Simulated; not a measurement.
# SbAs (buckled honeycomb monolayer, one sheet): from bands to localised orbitals, part 3 of 3

Where do the localised orbitals of SbAs (buckled honeycomb monolayer, one sheet) sit, how far are they spread, and how do the settings change that? Plan: PBE, anion s p, 6×6×1; PBE, anion s p, 12×12×1; PBE, anion p, 6×6×1; PBE, all s p, disentangled, 6×6×1; r2SCAN, anion s p, 6×6×1; r2SCAN, anion p, 6×6×1; PBE with spin-orbit coupling, anion s p, 6×6×1; PBE with spin-orbit coupling, all s p, disentangled, 6×6×1 (level, trial orbitals, Wannier mesh).

Plane waves, PAW; one sheet in a cell with vacuum, so ε is a mean over the cell's height; no spin-orbit coupling unless a run is so named. Earlier steps stand in the parts before.

**8. PBE with spin-orbit coupling, anion s p, 6×6×1**

input.yaml reads:

```yaml
crystal:
  lattice:
    - [3.8384354829, 0.0, 0.0]
    - [-1.9192177414, 3.324182639, 0.0]
    - [0.0, 0.0, 26.622587384]
  atoms:
    - { symbol: As, position: [0.3333333333, 0.6666666667, 0.3178561302] }
    - { symbol: Sb, position: [0.6666666667, 0.3333333333, 0.3737105243] }
  periodic: [true, true, false]
kpoints:
  mp_grid: { grid: [6, 6, 1] }
  band_path:
    path:
      - [0, 0, 0]
      - [0.5, 0, 0]
      - [0.3333333333333, 0.3333333333333, 0]
      - [0, 0, 0]
    npoints: 10
hamiltonian:
  xc: pbe
scf:
  occupations: { method: fixed }
  n_extra_bands: 6
magnetization:
  noncollinear: true
  spin_orbit: true
output:
  forces: false
  stress: false
  eigenvalues: true
  wannier:
    kmesh: [6, 6, 1]
    projections: [{ species: As, l: s, shell: 4 }, { species: As, l: p, shell: 4 }]
    minimise: true
    write_hr: true
    conv_tol: 1.0e-08
    max_iter: 3000
  write_density: true
  write_potential: true
  elf: true
  volumetric_format: npy
```

Output:

```text
scf.n_extra_bands = 6 over 30 filled bands (N_el = 30.0): the run solves 36 bands
Engine: dft, x86_64-unknown-linux-gnu
Pseudopotentials: kind: paw_fr
Pseudopotential: As, paw_fr, valence charge 15, recommended cutoff 420 eV (normal), As.paw#standard-fr
Pseudopotential: Sb, paw_fr, valence charge 15, recommended cutoff 420 eV (normal), Sb.paw#standard-fr
Functional definition: PBE
  parameter kappa = 0.804
  parameter beta = 0.06672455060314922
  exchange = pbe_x(kappa = kappa, mu = beta*pi^2/3)
  correlation = pbe_c(beta = beta)
non-collinear run that drives no moment, with spin-orbit: no starting moment large enough to seed its density (crystal.atoms[].spin), no starting occupations that ask for one, no magnetisation constraint and no magnetic field, so the semilocal B_xc is pinned to zero
Crystal: 2 atoms, lattice volume = 339.695 Å³
Basis set: ecut = 420 eV, 6617 PW (Γ)
Bands: 36, of which v1, the nominal top of the filled ones, is band 30 counted from 1 (29 counted from 0)
Symmetry: 6 space group operations + 6 with time reversal
Magnetic group: BNS 156.50 (UNI 1280), of the structure as read, at distance tolerance 7.0e-5 Å
k-points: 7 of 36 (time reversal used)
Projection manifold: j_resolved (fully-relativistic pseudo-atomic orbitals)
Non-local potential: As, projectors of the file, l = 0: 2, l = 1: 4, l = 2: 6, l = 3: 2
Non-local potential: Sb, projectors of the file, l = 0: 2, l = 1: 4, l = 2: 4, l = 3: 4
PAW form: soft (Blöchl's): semilocal exchange-correlation on the pseudo side does not see the compensation charge
PAW one-centre angular grid: As, 590 points (default); XC on 64 Gauss nodes
PAW one-centre angular grid: Sb, 590 points (default); XC on 96 Gauss nodes
Initial density: superposition of atomic densities (neutral atoms: chi_scale 0, normalization atom)
Initial wavefunctions: pseudopotential atomic-orbital guess
Functional: x = pbe(κ = 0.804, μ = 0.2195149727645171), c = pbe(β = 0.06672455060314922)
iter 1 solved again at ethr=2.40e-3 eV; its pass at ethr=3.10e-3 eV (dr2=7.21e-1 eV) is discarded
SCF iter   1: F=—  HF=-11343.154492 eV  |F-HF|=—  |Δ(HF+E_count)|=         —  Δρ=1.05e-2  dr2=7.22e-1  dr2_m=0.00e0 (ungated)  ethr=2.40e-3  |M|=0.00e0 ∫|m|=0.00e0 μB  |m|>n=0.0e0 m-floor=0.0e0 τ_xc=0.0e0  β_m=0.30  ⟨swp⟩=1.6  Hψ=1470  notcnv=0  defer=14
preconditioner: auto → none  [insulator: Δε(μ)=1.527 eV  Ē_g=8.159 eV  n_scr=14 (ndim 8)  ℏωp=6.4 eV  f_vac=0.776  ε∞_Penn≈1.6]
SCF iter   2: F=—  HF=-11343.159817 eV  |F-HF|=—  |Δ(HF+E_count)|=   5.32e-3  Δρ=7.56e-3  dr2=9.48e-1  dr2_m=0.00e0 (ungated)  ethr=2.40e-3  |M|=0.00e0 ∫|m|=0.00e0 μB  |m|>n=0.0e0 m-floor=0.0e0 τ_xc=0.0e0  β_m=0.25  ⟨swp⟩=5.6  Hψ=436  notcnv=0  defer=14
SCF iter   3: F=—  HF=-11343.064895 eV  |F-HF|=—  |Δ(HF+E_count)|=   9.49e-2  Δρ=5.97e-3  dr2=1.49e-1  dr2_m=0.00e0 (ungated)  ethr=2.40e-3  |M|=0.00e0 ∫|m|=0.00e0 μB  |m|>n=0.0e0 m-floor=0.0e0 τ_xc=0.0e0  β_m=0.22  ⟨swp⟩=4.1  Hψ=422  notcnv=0  defer=14
SCF iter   4: F=—  HF=-11343.048498 eV  |F-HF|=—  |Δ(HF+E_count)|=   1.64e-2  Δρ=3.11e-3  dr2=2.38e-2  dr2_m=0.00e0 (ungated)  ethr=4.97e-4  |M|=0.00e0 ∫|m|=0.00e0 μB  |m|>n=0.0e0 m-floor=0.0e0 τ_xc=0.0e0  β_m=0.36  ⟨swp⟩=3.0  Hψ=362  notcnv=0  defer=14
SCF iter   5: F=—  HF=-11343.047344 eV  |F-HF|=—  |Δ(HF+E_count)|=   1.15e-3  Δρ=5.30e-4  dr2=1.07e-3  dr2_m=0.00e0 (ungated)  ethr=7.94e-5  |M|=0.00e0 ∫|m|=0.00e0 μB  |m|>n=0.0e0 m-floor=0.0e0 τ_xc=0.0e0  β_m=0.41  ⟨swp⟩=3.7  Hψ=357  notcnv=0  defer=14
SCF iter   6: F=—  HF=-11343.047297 eV  |F-HF|=—  |Δ(HF+E_count)|=   4.74e-5  Δρ=1.54e-4  dr2=3.77e-5  dr2_m=0.00e0 (ungated)  ethr=3.58e-6  |M|=0.00e0 ∫|m|=0.00e0 μB  |m|>n=0.0e0 m-floor=0.0e0 τ_xc=0.0e0  β_m=0.48  ⟨swp⟩=3.3  Hψ=400  notcnv=0  defer=14
SCF iter   7: F=—  HF=-11343.047474 eV  |F-HF|=—  |Δ(HF+E_count)|=   1.78e-4  Δρ=4.58e-5  dr2=3.32e-6  dr2_m=0.00e0 (ungated)  ethr=1.26e-7  |M|=0.00e0 ∫|m|=0.00e0 μB  |m|>n=0.0e0 m-floor=0.0e0 τ_xc=0.0e0  β_m=0.56  ⟨swp⟩=3.1  Hψ=487  notcnv=0  defer=14
SCF iter   8: F=—  HF=-11343.047475 eV  |F-HF|=—  |Δ(HF+E_count)|=   8.89e-7  Δρ=5.88e-6  dr2=1.40e-7  dr2_m=0.00e0 (ungated)  ethr=1.11e-8  |M|=0.00e0 ∫|m|=0.00e0 μB  |m|>n=0.0e0 m-floor=0.0e0 τ_xc=0.0e0  β_m=0.63  ⟨swp⟩=3.3  Hψ=395  notcnv=0  defer=14
SCF iter   9: F=-11343.047475 eV  HF=-11343.047475 eV  |F-HF|=2.38e-9  |Δ(HF+E_count)|=   3.65e-8  Δρ=1.23e-6  dr2=2.98e-9  dr2_m=0.00e0 (ungated)  ethr=3.33e-10  |M|=0.00e0 ∫|m|=0.00e0 μB  |m|>n=0.0e0 m-floor=0.0e0 τ_xc=0.0e0  ⟨swp⟩=18.0  Hψ=1473  notcnv=0
SCF 1 converged in 9 iterations: F = -11343.047475 eV  dr2 = 2.98e-9
NSCF: frozen V_eff on 31 k-points
NSCF: frozen V_eff on 9 k-points
the Wannier pass solved 9 of the 36 points of its mesh, and has the states at the others by symmetry: states obtained by the crystal's operations at points that were solved too leave a residual of 1.92e-13 eV (read by the count's bands and the next), within 5.56e-6 eV
WARN: The output density's exchange-correlation potential varies sharply where the density is thin. Do not read a vacuum level from v_tot or v_xc, or from such a field of the output density. On a cell that repeats whose density bears no net charge and no dipole along the vacuum's axis use v_es (v_loc + v_h of the components); under efield.dipole_correction with no amplitude use v_es + v_field, which holds any external_charges[].barrier, or the levels of the report's work_function block, which leave it out; under a non-zero efield.amplitude the vacuum is tilted and has no level; on a cell that repeats and bears such a dipole with no correction it is tilted too, and efield.dipole_correction with no amplitude gives each side of its ramp a level where efield: is served; in a cell that repeats whose density bears a net charge (total_charge, or a fill off its count) it is curved and has none; of a slab under crystal.periodic whose density bears no net charge use v_es, which has a level on each side, short of where the two are joined; of another it falls or rises all the way out and has none; of a slab beside external_charges read slab_vacuum_level instead, which it has where they leave it neutral. The grid or the basis barely resolves most such structure, and the values can differ between equally converged runs; as a rule a tighter scf.convergence.dr2_threshold does not remove it. Where the density itself ripples (under the LDA too) a higher basis.ecutwfc lessens it. The files hold the spikes' plane waves up to the density's cutoff. Files: v_tot_of_output_density and the like, and their columns of v_z.tsv (output.write_potential); v_xc_of_output_density and the like, and their columns of v_comp_z.tsv (output.write_potential_components). Measured: with its Gaussian average of σ = 0.25 Å subtracted twice, the exchange-correlation potential is over 0.1 eV at 2359 of the grid points where the equally averaged density (valence and model cores) is under 1e-3 e/Å³, and 1.42 eV at the most among them, at an averaged density of 7.5e-5 e/Å³. The input density's (outcome.potential() and, of a run that writes arrays, v_tot and v_xc) is over 0.1 eV, so measured, at 2362 points of its own thin density, 1.42 eV at the most. See output.write_potential in the manual, Limitations
SCF converged after 9 iterations
Magnetization: |M| = 0.0000 μB,  M = (+0.0000, +0.0000, +0.0000) μB
Absolute magnetization: 0.0000 μB (∫|m|)
  site 0: m = (+0.0000, +0.0000, +0.0000) μB, |m| = 0.0000 μB  (R = 1.10 Å)
  site 1: m = (+0.0000, +0.0000, +0.0000) μB, |m| = 0.0000 μB  (R = 1.10 Å)
Free energy (F): -11343.047475 eV
Harris-Foulkes:  -11343.047475 eV  (|F-HF|=2.38e-9)
Internal energy: -11343.047475 eV  (E = F + TS)
E sigma→0 (E₀):  -11343.047475 eV
Fermi energy:    -5.019145 eV
--- Per-component energies (eV) ---
  E_band       = -835.833022
  E_kinetic    = 309.180577
  E_local      = -39373.991682  (includes V_loc(G=0)·N_el)
  E_nonlocal   = -307.700818
  E_hartree    = 19486.610986
  E_xc         = -217.154752
  E_vxc        = -174.506248  (∫ρ·V_xc dr)
  E_paw        = -6413.088183  (= ΣΔE_a)
  E_vpaw       = -262.036611  (= ΣTr[D̂ρ^β])
  E_aug_tail   = 0.000007  (compensation charges beyond the density's cutoff)
  E_ewald      = 15173.096389
  E_smearing   = -0.000000  (= −TS)
  E_closure    = -0.000000  (closes the sum)
  Σ components = -11343.047475   (vs F -11343.047475, Δ=0.00e0)
--- Band table (eV; the first three rows and the last of 7) ---
  k-point 0: bands = ["-40.5381", "-40.5381", "-40.5152", "-40.5152", "-39.8158", "-39.8158", "-39.7971", "-39.7971", "-39.7852", "-39.7852", "-34.2931", "-34.2931", "-34.2283", "-34.2283", "-33.0691", "-33.0691", "-33.0100", "-33.0100", "-32.9844", "-32.9844", "-17.6111", "-17.6111", "-11.7989", "-11.7989", "-5.7945", "-5.7945", "-5.2634", "-5.2634", "-5.0191", "-5.0191", "-3.3971", "-3.3971", "-2.0030", "-2.0030", "-1.5722", "-1.5722"]
  k-point 1: bands = ["-40.5379", "-40.5379", "-40.5151", "-40.5151", "-39.8154", "-39.8154", "-39.7971", "-39.7971", "-39.7851", "-39.7850", "-34.2920", "-34.2920", "-34.2289", "-34.2279", "-33.0671", "-33.0669", "-33.0111", "-33.0110", "-32.9840", "-32.9830", "-17.2896", "-17.2815", "-11.7944", "-11.7941", "-7.2265", "-7.1192", "-5.8684", "-5.8227", "-5.4936", "-5.4760", "-3.0550", "-3.0264", "-1.5597 (-1.5597°)", "-1.4085", "-1.2519", "-1.1815"]
  k-point 2: bands = ["-40.5374", "-40.5374", "-40.5150", "-40.5149", "-39.8147", "-39.8147", "-39.7970", "-39.7970", "-39.7847", "-39.7847", "-34.2897", "-34.2897", "-34.2290", "-34.2281", "-33.0633", "-33.0630", "-33.0131", "-33.0129", "-32.9819", "-32.9809", "-16.3894", "-16.3760", "-12.3977", "-12.3922", "-8.5140", "-8.4209", "-6.6191", "-6.5893", "-5.8856", "-5.8169", "-3.6856", "-3.6220", "-1.6528", "-1.5747", "-0.9332", "-0.9204"]
  k-point 6: bands = ["-40.5371", "-40.5370", "-40.5149", "-40.5147", "-39.8142", "-39.8141", "-39.7971", "-39.7968", "-39.7845", "-39.7843", "-34.2903", "-34.2854", "-34.2298", "-34.2277", "-33.0625", "-33.0568", "-33.0174", "-33.0125", "-32.9807", "-32.9796", "-15.0528", "-15.0189", "-13.6209", "-13.6020", "-9.1832", "-9.0568", "-7.2784", "-7.0953", "-6.8334", "-6.7704", "-3.4034", "-3.3268", "-1.3951", "-1.2253", "-0.6476", "-0.5663"]
  ° read free of the cell's end (the report's vacuum.weakly_bound_levels)
Wannier search: line search 1 of at most 3000: gauge-dependent spread (as the search counts it) 7.5039514 Å², largest recent change 2.5e0 Å² and fall left 5.4e-2 Å² against conv_tol 1.0e-8 Å², 0 stops escaped
```

Run time: 29 s. Hardware: 1 × NVIDIA H100 80GB HBM3 with 2 threads of AMD EPYC 7R13 (Zen 3), shared host; peak host memory 1.5 GiB.

wannier.win names the bands that the functions span: 21-22, 25-30 (counted from 1; 30 are filled).

The head of wannier.spreads.toml:

```toml
omega_i_ang2 = 29.360723492194552
omega_d_ang2 = 0.6350381978256878
omega_od_ang2 = 2.218639493160653
omega_total_ang2 = 32.21440118318089
least_projectability = 0.31420873472135025
b_vectors_match_mmn = true
n_iter = 40
converged = true
rejected_fitted_steps = 0
```

The functions (centres in Å, on-site energies from the top of the filled bands):

```csv
n,x,y,z,spread (Å²),on-site (eV),nearest atoms,distance (Å)
1,0.000,2.216,8.672,4.229,-8.562,As1,0.21
2,0.000,2.216,8.672,4.229,-8.562,As1,0.21
3,0.972,1.655,9.313,3.959,-2.882,Sb2,1.26
4,0.972,1.655,9.313,3.959,-2.882,Sb2,1.26
5,-0.972,1.655,9.313,3.959,-2.882,Sb2,1.26
6,-0.972,1.655,9.313,3.959,-2.882,Sb2,1.26
7,0.000,3.339,9.313,3.959,-2.882,Sb2,1.26
8,0.000,3.339,9.313,3.959,-2.882,Sb2,1.26
```

Along the path each interpolated band stays within 0.03, 0.02, 0.09, 0.11, 0.05, 0.04, 0.02, 0.02 eV of the nearest computed level, from the lowest band up.

**9. PBE with spin-orbit coupling, all s p, disentangled, 6×6×1**

Edit input.yaml of step 8 so:

```diff
@@ -22,3 +22,3 @@
   occupations: { method: fixed }
-  n_extra_bands: 6
+  n_extra_bands: 16
 magnetization:
@@ -32,3 +32,7 @@
     kmesh: [6, 6, 1]
-    projections: [{ species: As, l: s, shell: 4 }, { species: As, l: p, shell: 4 }]
+    projections:
+      - { species: As, l: s, shell: 4 }
+      - { species: As, l: p, shell: 4 }
+      - { species: Sb, l: s, shell: 5 }
+      - { species: Sb, l: p, shell: 5 }
     minimise: true
@@ -37,5 +41,2 @@
     max_iter: 3000
-  write_density: true
-  write_potential: true
-  elf: true
-  volumetric_format: npy
+    disentanglement: { window: [-31.02, 12.31], frozen_window: [-13.02, -2.19] }
```

Output, shortened:

```text
scf.n_extra_bands = 16 over 30 filled bands (N_el = 30.0): the run solves 46 bands
[...]
[... 4 set-up lines as earlier in the session ...]
[...]
  site 1: m = (+0.0000, +0.0000, +0.0000) μB, |m| = 0.0000 μB  (R = 1.10 Å)
Free energy (F): -11343.047475 eV
[...]
E sigma→0 (E₀):  -11343.047475 eV
Fermi energy:    -5.019313 eV
[...]
--- Band table (eV; the first three rows and the last of 7) ---
[...]
  ° read free of the cell's end (the report's vacuum.weakly_bound_levels)
Wannier search: line search 1 of at most 3000: gauge-dependent spread (as the search counts it) 10.7899133 Å², largest recent change 2.1e0 Å² and fall left 7.7e-3 Å² against conv_tol 1.0e-8 Å², 0 stops escaped
```

Wall time 66 s (1 × NVIDIA H100 80GB HBM3 with 2 threads of AMD EPYC 7R13 (Zen 3), shared host); peak host memory 1.5 GiB.

The windows are typed on the program's own energy scale, on which the last band filled by count tops at -5.02 eV.

The head of wannier.spreads.toml:

```toml
omega_i_ang2 = 23.808638866910314
omega_d_ang2 = 0.06656640126771615
omega_od_ang2 = 4.238551564595176
omega_total_ang2 = 28.113756832773205
least_projectability = 0.870325491708231
b_vectors_match_mmn = true
n_iter = 42
converged = true
rejected_fitted_steps = 0
dis_converged = true
dis_n_iter = 202
dis_n_moved = 0
dis_level_miss = 0.007669112812395252
```

The functions (centres in Å, on-site energies from the top of the filled bands):

```csv
n,x,y,z,spread (Å²),on-site (eV),nearest atoms,distance (Å)
1,0.000,2.216,9.042,1.726,-2.911,As1,0.58
2,0.000,2.216,9.042,1.726,-2.911,As1,0.58
3,-0.518,2.515,8.282,1.620,-2.036,As1,0.62
4,-0.518,2.515,8.282,1.620,-2.036,As1,0.62
5,0.518,2.515,8.282,1.620,-2.036,As1,0.62
6,0.518,2.515,8.282,1.620,-2.036,As1,0.62
7,0.000,1.618,8.282,1.620,-2.036,As1,0.62
8,0.000,1.618,8.282,1.620,-2.036,As1,0.62
9,1.919,1.108,9.319,1.772,-1.681,Sb2,0.63
10,1.919,1.108,9.319,1.772,-1.681,Sb2,0.63
11,2.531,0.755,10.230,1.900,-1.305,Sb2,0.76
12,2.531,0.755,10.230,1.900,-1.305,Sb2,0.76
13,1.307,0.755,10.230,1.900,-1.305,Sb2,0.76
14,1.307,0.755,10.230,1.900,-1.305,Sb2,0.76
15,1.919,1.815,10.230,1.900,-1.305,Sb2,0.76
16,1.919,1.815,10.230,1.900,-1.305,Sb2,0.76
```

Along the path each interpolated band stays within 0.14, 0.14, 0.01, 0.01, 0.04, 0.04, 0.03, 0.03, 0.02, 0.01, 0.05, 0.11 and so on, 0.95 at most for the rest, eV of the nearest computed level, from the lowest band up; bands outside the frozen window needn't match, and between the mesh's points a coarse mesh lets the others stray too.

**10. Comparison**

```csv
run,functions,total spread (Å²),invariant part (Å²),mean spread (Å²),largest miss of a band (eV),time
"PBE, anion s p, 6×6×1",4,16.110,14.691,4.027,0.14,27 s
"PBE, anion s p, 12×12×1",4,17.725,16.400,4.431,0.02,36 s
"PBE, anion p, 6×6×1",3,13.813,13.171,4.604,0.38,37 s
"PBE, all s p, disentangled, 6×6×1",8,14.440,12.232,1.805,0.60,63 s
"r2SCAN, anion s p, 6×6×1",4,15.885,14.481,3.971,0.13,41 s
"r2SCAN, anion p, 6×6×1",3,13.727,13.201,4.576,0.13,41 s
"PBE with spin-orbit coupling, anion s p, 6×6×1",8,32.214,29.361,4.027,0.11,29 s
"PBE with spin-orbit coupling, all s p, disentangled, 6×6×1",16,28.114,23.809,1.757,0.95,66 s
```

**11. Results**

The summary covers parts 1 to 3.

| quantity | value |
| --- | --- |
| total spread, PBE, anion s p, 6×6×1 | 16.11 Å² over 4 functions |
| total spread, PBE, anion s p, 12×12×1 | 17.72 Å² over 4 functions |
| total spread, PBE, anion p, 6×6×1 | 13.81 Å² over 3 functions |
| total spread, PBE, all s p, disentangled, 6×6×1 | 14.44 Å² over 8 functions |
| total spread, r2SCAN, anion s p, 6×6×1 | 15.89 Å² over 4 functions |
| total spread, r2SCAN, anion p, 6×6×1 | 13.73 Å² over 3 functions |
| total spread, PBE with spin-orbit coupling, anion s p, 6×6×1 | 32.21 Å² over 8 functions |
| total spread, PBE with spin-orbit coupling, all s p, disentangled, 6×6×1 | 28.11 Å² over 16 functions |
| centres of the first set | 0.21 to 1.27 Å from the nearest atom |

In words: The total spread goes from 16.11 Å² on 6×6×1 to 17.72 Å² on 12×12×1: finite differences in k understate it on coarse meshes, while the largest miss of a band goes from 0.14 to 0.02 eV. On one set and mesh the functional gives 16.11 (PBE), 15.89 (r2SCAN) Å². The disentangled models miss some band by up to 1.0 eV, which may lie outside their frozen windows.
